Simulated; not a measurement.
# MgB2: the cost of one run

Program: an electronic-structure code. Level of theory: DFT PBEsol, frozen-core PAW and all-electron LAPW, scalar-relativistic unless said. These are calculated values, not measurements.

## 1. The system as given

Symmetry: P6/mmm, No. 191, hexagonal system. Conventional cell: a = 3.085 Å, b = 3.085 Å, c = 3.523 Å, α = 90.00°, β = 90.00°, γ = 120.00°. Mg (site symmetry 6/mmm) has 12 B at 2.51 Å as nearest neighbours. B (site symmetry -6m2) is surrounded by 3 B at 1.78 Å and 6 Mg at 2.51 Å.

As a file:

```
Mg B
1.0
     3.08500    0.00000    0.00000
    -1.54250    2.67169    0.00000
     0.00000    0.00000    3.52300
Mg B
1 2
Direct
  0.00000 0.00000 0.00000
  0.33333 0.66667 0.50000
  0.66667 0.33333 0.50000
```

Cartesian axes are those of the input's lattice vectors. The structure comes from a database.

## 2. Cell and atoms relaxed, PAW

input.yaml

```yaml
crystal:
  lattice:
    - [3.08500000001, 0.0, 0.0]
    - [-1.54250000001, 2.67168837068, 0.0]
    - [0.0, 0.0, 3.523]
  atoms:
    - { symbol: Mg, position: [0.0, 0.0, 0.0] }
    - { symbol: B, position: [0.333333333333, 0.666666666667, 0.5] }
    - { symbol: B, position: [0.666666666667, 0.333333333333, 0.5] }
kpoints:
  mp_grid: { grid: [12, 12, 8] }
scf:
  occupations: { method: fermi_dirac, width: 0.08 }
hamiltonian:
  xc: pbesol
  pseudopotentials: { kind: paw }
relax:
  f_tol: 0.002
  max_steps: 80
  cell: {}
output:
  forces: true
  stress: true
```

Run with:

```sh
dft run input.yaml --threads 2 --pin off --max-ram 5120MiB --backend cpu --events-out ev --progress --plain --runs-dir out
```

Q: Estimate wall time and peak memory on 2 threads of Arm Neoverse V2, shared host.

About 3.4 s, with a peak of 0.32 GiB.
